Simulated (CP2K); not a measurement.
# CH2FNSi (SMILES FC1=N[SiH2]1): levels of theory compared

We compute a comparison of 3 runs (B3LYP/6-31G*, PBE0/TZV2P-MOLOPT-PBE0-GTH, revPBE-D3(BJ)/TZV2P-MOLOPT-PBE-GTH) of CH2FNSi. 

The calculation is run with CP2K 2026.2.

1 further run of the same task is left out (set aside as unsound or not needed).

**1. The molecule**

CH2FNSi: 6 atoms, total charge 0, spin state singlet. As SMILES, `FC1=N[SiH2]1`. Geometry: relaxed at PBE0-D4/def2-TZVP.

Bond lengths: F1–C2 1.313 Å, C2–N3 1.261 Å, C2–Si4 1.766 Å, N3–Si4 1.801 Å, Si4–H5 1.477 Å, Si4–H6 1.477 Å. Angles: F1–C2–N3 128.8°, F1–C2–Si4 160.4°, N3–C2–Si4 70.8°, C2–N3–Si4 67.8°, C2–Si4–N3 41.4°, C2–Si4–H5 122.2°, C2–Si4–H6 122.2°, N3–Si4–H5 118.8°, N3–Si4–H6 118.8°, H5–Si4–H6 113.7°.

**2. A single-point energy at B3LYP/6-31G(d) (spherical functions) (run 1)**

molecule.xyz

```xyz
6

F      1.423100    -1.608300     0.851500
C      0.513000    -0.815400     0.333600
N     -0.624100    -1.110900    -0.124500
Si    -0.284400     0.654600    -0.233900
H      0.001700     1.243400    -1.557500
H     -0.987300     1.572700     0.684600
```

mol.inp

```
&GLOBAL
   PROJECT_NAME mol
   RUN_TYPE ENERGY
   PRINT_LEVEL MEDIUM
&END

&FORCE_EVAL
   METHOD Quickstep
   &DFT
      BASIS_SET_FILE_NAME ./6_31gs.basis
      POTENTIAL_FILE_NAME POTENTIAL
      &QS
         METHOD GAPW
         EPS_DEFAULT 1.0E-10
      &END
      &MGRID
         CUTOFF 280
         REL_CUTOFF 50
         NGRIDS 4
      &END
      # cluster boundary conditions
      &POISSON
         PERIODIC NONE
         POISSON_SOLVER WAVELET
      &END
      # self-consistent field
      &SCF
         SCF_GUESS ATOMIC
         EPS_SCF 1.0E-07
         MAX_SCF 100
         ADDED_MOS 10
         &DIAGONALIZATION
            ALGORITHM STANDARD
         &END
         &MIXING
            METHOD DIRECT_P_MIXING
            ALPHA 0.4
         &END
      &END
      &XC
         &XC_FUNCTIONAL
            &HYB_GGA_XC_B3LYP
            &END
         &END
         &HF
            FRACTION 0.2
            &SCREENING
               EPS_SCHWARZ 1.0E-10
            &END
            &MEMORY
               MAX_MEMORY 1050
            &END
         &END
      &END
      # extra output
      &PRINT
         &MOMENTS
            PERIODIC F
            REFERENCE COM
            MAX_MOMENT 1
         &END
         &MO ON
            ENERGIES T
            OCCUPATION_NUMBERS T
            NDIGITS 6
            &EACH
               QS_SCF 0
            &END
            ADD_LAST NUMERIC
         &END
         &LOWDIN ON
         &END
         &HIRSHFELD OFF
         &END
      &END
   &END
   &SUBSYS
      &CELL
         ABC 13.2 13.2 13.2
         PERIODIC NONE
      &END
      &TOPOLOGY
         COORD_FILE_NAME molecule.xyz
         COORD_FILE_FORMAT XYZ
         &CENTER_COORDINATES
         &END
      &END
      &KIND F
         BASIS_SET 6-31Gs
         POTENTIAL ALL
         LEBEDEV_GRID 194
         RADIAL_GRID 100
      &END
      &KIND C
         BASIS_SET 6-31Gs
         POTENTIAL ALL
         LEBEDEV_GRID 194
         RADIAL_GRID 100
      &END
      &KIND N
         BASIS_SET 6-31Gs
         POTENTIAL ALL
         LEBEDEV_GRID 194
         RADIAL_GRID 100
      &END
      &KIND Si
         BASIS_SET 6-31Gs
         POTENTIAL ALL
         LEBEDEV_GRID 194
         RADIAL_GRID 100
      &END
      &KIND H
         BASIS_SET 6-31Gs
         POTENTIAL ALL
         LEBEDEV_GRID 194
         RADIAL_GRID 100
      &END
   &END
&END
```

On the command line:

```bash
OMP_NUM_THREADS=1 cp2k.psmp -i mol.inp > mol.out 2>&1
```

What it wrote:

```text
CP2K| version string:                                       CP2K version 2026.2
[...]
 GLOBAL| Method name                                                        CP2K
[...]
 GLOBAL| Run type                                                         ENERGY
[...]
 DFT| Spin restricted Kohn-Sham (RKS) calculation                            RKS
 DFT| Multiplicity                                                             1
[...]
 DFT| Charge                                                                   0
[...]
 FUNCTIONAL| HYB_GGA_XC_B3LYP:
[...]
 QS| Method:                                                                GAPW
[...]
 QS| Density cutoff [a.u.]:                                                140.0
[...]
 QS| Relative density cutoff [a.u.]:                                        25.0
[...]
                             - Atoms:                                          6
[...]
                             - Spherical basis functions:                     64
[...]
 Number of electrons:                                                         38
[...]
     1 P_Mix/Diag. 0.40E+00    6.3     0.38475661      -484.1163403452 -4.84E+02
[...]
    14 DIIS/Diag.  0.12E-06    2.7     0.00000010      -483.3200354154  1.14E-13
  *** SCF run converged in    14 steps ***
[...]
  Overlap energy of the core charge distribution:               0.00000273689565
  Self energy of the core charge distribution:               -309.95706820950028
  Core Hamiltonian energy:                                   -180.22843553397519
  Hartree energy:                                              83.55289624520900
  Exchange-correlation energy:                                -11.74728551164577
  Hartree-Fock Exchange energy:                                -8.58094610107940
[...]
                     Mulliken Population Analysis
 #  Atom  Element  Kind  Atomic population                           Net charge
       1     F        1          9.238933                             -0.238933
       2     C        2          5.618810                              0.381190
       3     N        3          7.391300                             -0.391300
       4     Si       4         13.646943                              0.353057
       5     H        5          1.051996                             -0.051996
       6     H        5          1.052018                             -0.052018
 # Total charge                             38.000000                  0.000000
[...]
  Dipole moment [Debye]
    X=  0.2645208E+00 Y=  0.2469946E+01 Z= -0.2459769E+00  Total=      2.4962194
 ENERGY| Total FORCE_EVAL ( QS ) energy [hartree]           -483.320035415395751
[...]
```

Wall time 44 s (1 thread of Intel Xeon 6975P-C (Granite Rapids), shared host); peak memory 1 GiB.

**3. The energy at PBE0/TZV2P-MOLOPT-PBE0-GTH (core potential) (run 2)**

calc.inp

```
&GLOBAL
  PROJECT_NAME calc
  RUN_TYPE ENERGY
  PRINT_LEVEL MEDIUM
&END GLOBAL

&FORCE_EVAL
  METHOD QUICKSTEP
  &DFT
    BASIS_SET_FILE_NAME BASIS_MOLOPT_UZH
    BASIS_SET_FILE_NAME BASIS_ADMM_UZH
    POTENTIAL_FILE_NAME POTENTIAL_UZH
    # Quickstep
    &QS
      METHOD GPW
      EPS_DEFAULT 1.0E-10
    &END QS
    &MGRID
      CUTOFF 400
      REL_CUTOFF 50
      NGRIDS 4
    &END MGRID
    &POISSON
      PERIODIC NONE
      POISSON_SOLVER WAVELET
    &END POISSON
    &SCF
      SCF_GUESS ATOMIC
      EPS_SCF 1.0E-06
      MAX_SCF 150
      ADDED_MOS 10
      &DIAGONALIZATION
        ALGORITHM STANDARD
      &END DIAGONALIZATION
      &MIXING
        METHOD DIRECT_P_MIXING
        ALPHA 0.4
      &END MIXING
    &END SCF
    # exchange and correlation
    &XC
      &XC_FUNCTIONAL
        &PBE
          SCALE_X 0.75
          SCALE_C 1.0
        &END PBE
      &END XC_FUNCTIONAL
      &HF
        FRACTION 0.25
        &SCREENING
          EPS_SCHWARZ 1.0E-09
        &END SCREENING
        &MEMORY
          MAX_MEMORY 1050
        &END MEMORY
      &END HF
    &END XC
    &AUXILIARY_DENSITY_MATRIX_METHOD
      ADMM_TYPE ADMMS
      EXCH_CORRECTION_FUNC PBEX
    &END AUXILIARY_DENSITY_MATRIX_METHOD
    # extra output
    &PRINT
      &MOMENTS
        PERIODIC F
        REFERENCE COM
        MAX_MOMENT 1
      &END MOMENTS
      &MO ON
        ENERGIES T
        OCCUPATION_NUMBERS T
        NDIGITS 6
        &EACH
          QS_SCF 0
        &END EACH
        ADD_LAST NUMERIC
      &END MO
      &HIRSHFELD OFF
      &END HIRSHFELD
    &END PRINT
  &END DFT
  &SUBSYS
    # box in angstrom
    &CELL
      ABC 13.2 13.2 13.2
      PERIODIC NONE
    &END CELL
    &COORD
      F      1.423100    -1.608300     0.851500
      C      0.513000    -0.815400     0.333600
      N     -0.624100    -1.110900    -0.124500
      Si    -0.284400     0.654600    -0.233900
      H      0.001700     1.243400    -1.557500
      H     -0.987300     1.572700     0.684600
    &END COORD
    &TOPOLOGY
      &CENTER_COORDINATES
      &END CENTER_COORDINATES
    &END TOPOLOGY
    &KIND F
      BASIS_SET ORB TZV2P-MOLOPT-PBE0-GTH-q7
      BASIS_SET AUX_FIT admm-tzp-q7
      POTENTIAL GTH-PBE0-q7
    &END KIND
    &KIND C
      BASIS_SET ORB TZV2P-MOLOPT-PBE0-GTH-q4
      BASIS_SET AUX_FIT admm-tzp-q4
      POTENTIAL GTH-PBE0-q4
    &END KIND
    &KIND N
      BASIS_SET ORB TZV2P-MOLOPT-PBE0-GTH-q5
      BASIS_SET AUX_FIT admm-tzp-q5
      POTENTIAL GTH-PBE0-q5
    &END KIND
    &KIND Si
      BASIS_SET ORB TZV2P-MOLOPT-PBE0-GTH-q4
      BASIS_SET AUX_FIT admm-tzp-q4
      POTENTIAL GTH-PBE0-q4
    &END KIND
    &KIND H
      BASIS_SET ORB TZV2P-MOLOPT-PBE0-GTH-q1
      BASIS_SET AUX_FIT admm-tzp-q1
      POTENTIAL GTH-PBE0-q1
    &END KIND
  &END SUBSYS
&END FORCE_EVAL
```

On the command line:

```bash
OMP_NUM_THREADS=1 cp2k.psmp -i calc.inp -o calc.out
```

What it wrote:

```text
CP2K| version string:                                       CP2K version 2026.2
[...]
 GLOBAL| Method name                                                        CP2K
[...]
 GLOBAL| Run type                                                         ENERGY
[...]
 DFT| Spin restricted Kohn-Sham (RKS) calculation                            RKS
 DFT| Multiplicity                                                             1
[...]
 DFT| Charge                                                                   0
[...]
 FUNCTIONAL| PBE:
 QS| Method:                                                                 GPW
[...]
 QS| Density cutoff [a.u.]:                                                200.0
[...]
 QS| Relative density cutoff [a.u.]:                                        25.0
[...]
                             - Atoms:                                          6
[...]
                             - Spherical basis functions:                    144
[...]
 Number of electrons:                                                         22
[...]
     1 P_Mix/Diag. 0.40E+00    8.7     1.35079457       -42.4758476152 -4.25E+01
[...]
    16 DIIS/Diag.  0.80E-06    5.4     0.00000067       -44.8546668024 -3.04E-12
  *** SCF run converged in    16 steps ***
[...]
  Overlap energy of the core charge distribution:               0.00000068752101
  Self energy of the core charge distribution:               -116.62582294394328
  Core Hamiltonian energy:                                     32.62338458284539
  Hartree energy:                                              49.88130917761168
  Exchange-correlation energy:                                 -8.26612013460721
  Hartree-Fock Exchange energy:                                -2.46741817178435
  Total energy:                                               -44.85466680235676
[...]
                     Mulliken Population Analysis
 #  Atom  Element  Kind  Atomic population                           Net charge
       1     F        1          7.212178                             -0.212178
       2     C        2          3.841568                              0.158432
       3     N        3          5.264321                             -0.264321
       4     Si       4          3.595743                              0.404257
       5     H        5          1.043110                             -0.043110
       6     H        5          1.043080                             -0.043080
 # Total charge                             22.000000                  0.000000
[...]
  Dipole moment [Debye]
    X=  0.6815227E-01 Y=  0.2778279E+01 Z= -0.3779486E+00  Total=      2.8046964
 ENERGY| Total FORCE_EVAL ( QS ) energy [hartree]            -44.854666802356761
[...]
```

Wall time 92 s (1 thread of Intel Xeon 6975P-C (Granite Rapids), shared host); peak memory 1.8 GiB.

**4. The energy at revPBE-D3(BJ)/TZV2P-MOLOPT-PBE-GTH (core potential) (run 3)**

molecule.inp

```
&GLOBAL
  PROJECT_NAME molecule
  RUN_TYPE ENERGY
  PRINT_LEVEL MEDIUM
&END
&FORCE_EVAL
  METHOD QS
  &DFT
    BASIS_SET_FILE_NAME BASIS_MOLOPT_UZH
    POTENTIAL_FILE_NAME POTENTIAL_UZH
    CHARGE 0
    MULTIPLICITY 1
    &QS
      METHOD GPW
      EPS_DEFAULT 1.0E-10
    &END
    &MGRID
      CUTOFF 400
      REL_CUTOFF 50
      NGRIDS 4
    &END
    &POISSON
      PERIODIC NONE
      POISSON_SOLVER WAVELET
    &END
    &SCF
      SCF_GUESS ATOMIC
      EPS_SCF 1.0E-06
      MAX_SCF 80
      ADDED_MOS 10
      &DIAGONALIZATION
        ALGORITHM STANDARD
      &END
      &MIXING
        METHOD BROYDEN_MIXING
        ALPHA 0.3
        NBUFFER 8
      &END
    &END
    &XC
      &XC_FUNCTIONAL
        &PBE
          PARAMETRIZATION REVPBE
        &END
      &END
      &VDW_POTENTIAL
        POTENTIAL_TYPE PAIR_POTENTIAL
        &PAIR_POTENTIAL
          TYPE DFTD3(BJ)
          PARAMETER_FILE_NAME dftd3.dat
          REFERENCE_FUNCTIONAL revPBE
          R_CUTOFF 15
        &END
      &END
    &END
    &PRINT
      &MOMENTS
        PERIODIC F
        REFERENCE COM
        MAX_MOMENT 1
      &END
      &MO ON
        ENERGIES T
        OCCUPATION_NUMBERS T
        NDIGITS 6
        &EACH
          QS_SCF 0
        &END
        ADD_LAST NUMERIC
      &END
      &HIRSHFELD OFF
      &END
    &END
  &END
  &SUBSYS
    &CELL
      ABC [angstrom] 13.2 13.2 13.2
      PERIODIC NONE
    &END
    &COORD
      F      7.805200     5.009500     7.804500
      C      6.895100     5.802400     7.286600
      N      5.758000     5.506900     6.828500
      Si     6.097700     7.272400     6.719100
      H      6.383800     7.861200     5.395500
      H      5.394800     8.190500     7.637600
    &END
    &KIND F
      BASIS_SET TZV2P-MOLOPT-PBE-GTH-q7
      POTENTIAL GTH-PBE-q7
    &END
    &KIND C
      BASIS_SET TZV2P-MOLOPT-PBE-GTH-q4
      POTENTIAL GTH-PBE-q4
    &END
    &KIND N
      BASIS_SET TZV2P-MOLOPT-PBE-GTH-q5
      POTENTIAL GTH-PBE-q5
    &END
    &KIND Si
      BASIS_SET TZV2P-MOLOPT-PBE-GTH-q4
      POTENTIAL GTH-PBE-q4
    &END
    &KIND H
      BASIS_SET TZV2P-MOLOPT-PBE-GTH-q1
      POTENTIAL GTH-PBE-q1
    &END
  &END
&END
```

On the command line:

```bash
OMP_NUM_THREADS=1 cp2k.psmp -i molecule.inp -o molecule.out
```

What it wrote:

```text
CP2K| version string:                                       CP2K version 2026.2
[...]
 GLOBAL| Method name                                                        CP2K
[...]
 GLOBAL| Run type                                                         ENERGY
[...]
 DFT| Spin restricted Kohn-Sham (RKS) calculation                            RKS
 DFT| Multiplicity                                                             1
[...]
 DFT| Charge                                                                   0
[...]
 FUNCTIONAL| PBE:
[...]
 QS| Method:                                                                 GPW
[...]
 QS| Density cutoff [a.u.]:                                                200.0
[...]
 QS| Relative density cutoff [a.u.]:                                        25.0
[...]
                             - Atoms:                                          6
[...]
                             - Spherical basis functions:                    144
[...]
 Number of electrons:                                                         22
[...]
     1 NoMix/Diag. 0.30E+00    4.2     0.71595394       -44.8419775551 -4.48E+01
[...]
    24 Broy./Diag. 0.30E+00    3.9     0.00000073       -44.9709012070 -3.30E-06
  *** SCF run converged in    24 steps ***
[...]
  Overlap energy of the core charge distribution:               0.00000061713539
  Self energy of the core charge distribution:               -115.60351110493662
  Core Hamiltonian energy:                                     32.73830464284686
  Hartree energy:                                              48.75276176909756
  Exchange-correlation energy:                                -10.84878978520389
  Dispersion energy:                                           -0.00966734594866
  Total energy:                                               -44.97090120700935
[...]
                     Mulliken Population Analysis
 #  Atom  Element  Kind  Atomic population                           Net charge
       1     F        1          7.218394                             -0.218394
       2     C        2          3.529828                              0.470172
       3     N        3          5.532526                             -0.532526
       4     Si       4          3.581051                              0.418949
       5     H        5          1.069122                             -0.069122
       6     H        5          1.069078                             -0.069078
 # Total charge                             22.000000                  0.000000
[...]
  Dipole moment [Debye]
    X=  0.1053756E+00 Y=  0.2448404E+01 Z= -0.3131358E+00  Total=      2.4705956
 ENERGY| Total FORCE_EVAL ( QS ) energy [hartree]            -44.970901207009348
[...]
```

It took 95 s on 1 thread of Intel Xeon 6975P-C (Granite Rapids), shared host; peak memory 2.7 GiB.

**5. The series**

| run | level | core potential | scheme | energy (Eh) | dipole moment (D) | HOMO energy (eV) | LUMO energy (eV) | wall time |
| --- | --- | --- | --- | --- | --- | --- | --- | --- |
| 1 | B3LYP/6-31G* (spherical functions) | none | GAPW | -483.320035 | 2.50 | -7.08 | -0.93 | 44 s |
| 2 | PBE0/TZV2P-MOLOPT-PBE0-GTH (core potential) | GTH-PBE0 | GPW | -44.854667 | 2.80 | -7.56 | -1.10 | 92 s |
| 3 | revPBE-D3(BJ)/TZV2P-MOLOPT-PBE-GTH (core potential) | GTH-PBE | GPW | -44.970901 | 2.47 | -6.25 | -1.89 | 95 s |

**6. Summary of results**

| quantity | value |
| --- | --- |
| run 3: total energy | -44.97090 Eh |
| run 3: dipole moment | 2.47 D |
| run 3: HOMO energy | -6.25 eV |
| run 3: LUMO energy | -1.89 eV |
| run 3: HOMO–LUMO gap | 4.36 eV |
| run 3: dispersion energy | -25.38 kJ/mol |

The dipole moment (its size) runs from 2.47 D (revPBE-D3(BJ)/TZV2P-MOLOPT-PBE-GTH) to 2.80 D (PBE0/TZV2P-MOLOPT-PBE0-GTH). The two ends differ in method and basis. The HOMO–LUMO gap runs from 4.36 eV (revPBE-D3(BJ)/TZV2P-MOLOPT-PBE-GTH) to 6.45 eV (PBE0/TZV2P-MOLOPT-PBE0-GTH). Totals of different functionals can't be ranked against each other. Some runs of one species differ in core potentials or relativity; totals across that change don't compare. All runs together took 3.8 min, the longest 95 s.
